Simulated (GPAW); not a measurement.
The system is PtSe.

```xyz
2
Lattice="0.0000 2.7984 2.7984 2.7984 0.0000 2.7984 2.7984 2.7984 0.0000" Properties=species:S:1:pos:R:3 pbc="T T T"
Pt    2.7984    2.7984    2.7984
Se    0.0000    0.0000    0.0000
```

The cell comes from a database or a generator and needn't be the stable form of this composition.

* Program: GPAW 26.7.0
* Task: relaxation of cell and atoms
* Functional: BLYP
* Dispersion: D3M(BJ)
* Potentials or basis: PAW data sets generated in the run's folder for this functional
* Cutoff: 600 eV
* Basis: pw
* k mesh: 8 × 8 × 8
* Occupations: fermi-dirac, width 0.05 eV
* Spin: no spin polarisation

At the start: pressure -15.9 GPa; volume 21.91 Å³/atom.

Question: Where does the relaxation end?

Answer: Over 5 steps the energy falls by 225.5 meV/atom and the volume is 18.19 Å³/atom (-17.0 %); space group Fm-3m (No. 225, to 0.05 Å).

The path:
```csv
step,energy change (eV),largest force (eV/Å),pressure (GPa),volume (Å³)
1,0.0000,0.0000,-15.94,43.83
2,-0.1849,0.0000,-13.48,41.83
3,-0.4008,0.0000,8.62,34.41
4,-0.4486,0.0000,-1.66,36.81
5,-0.4509,0.0000,-0.14,36.39
```

Final structure:
```xyz
2
Lattice="0.0000 2.6301 2.6301 2.6301 0.0000 2.6301 2.6301 2.6301 0.0000" Properties=species:S:1:pos:R:3 pbc="T T T"
Pt    2.6301    2.6301    2.6301
Se    0.0000    0.0000    0.0000
```

Caveat: the real-space grid changes only in steps as the cell moves; the volume moved by over 15 % at a fixed basis, so the end points are rough; pairwise dispersion overbinds metals, which lowers pressure and volume.

A run of the GPAW calculation behind this (2 atoms in its input) needed 95 s of wall time on one thread of Arm Neoverse V1. The host was shared, so the time is rough.
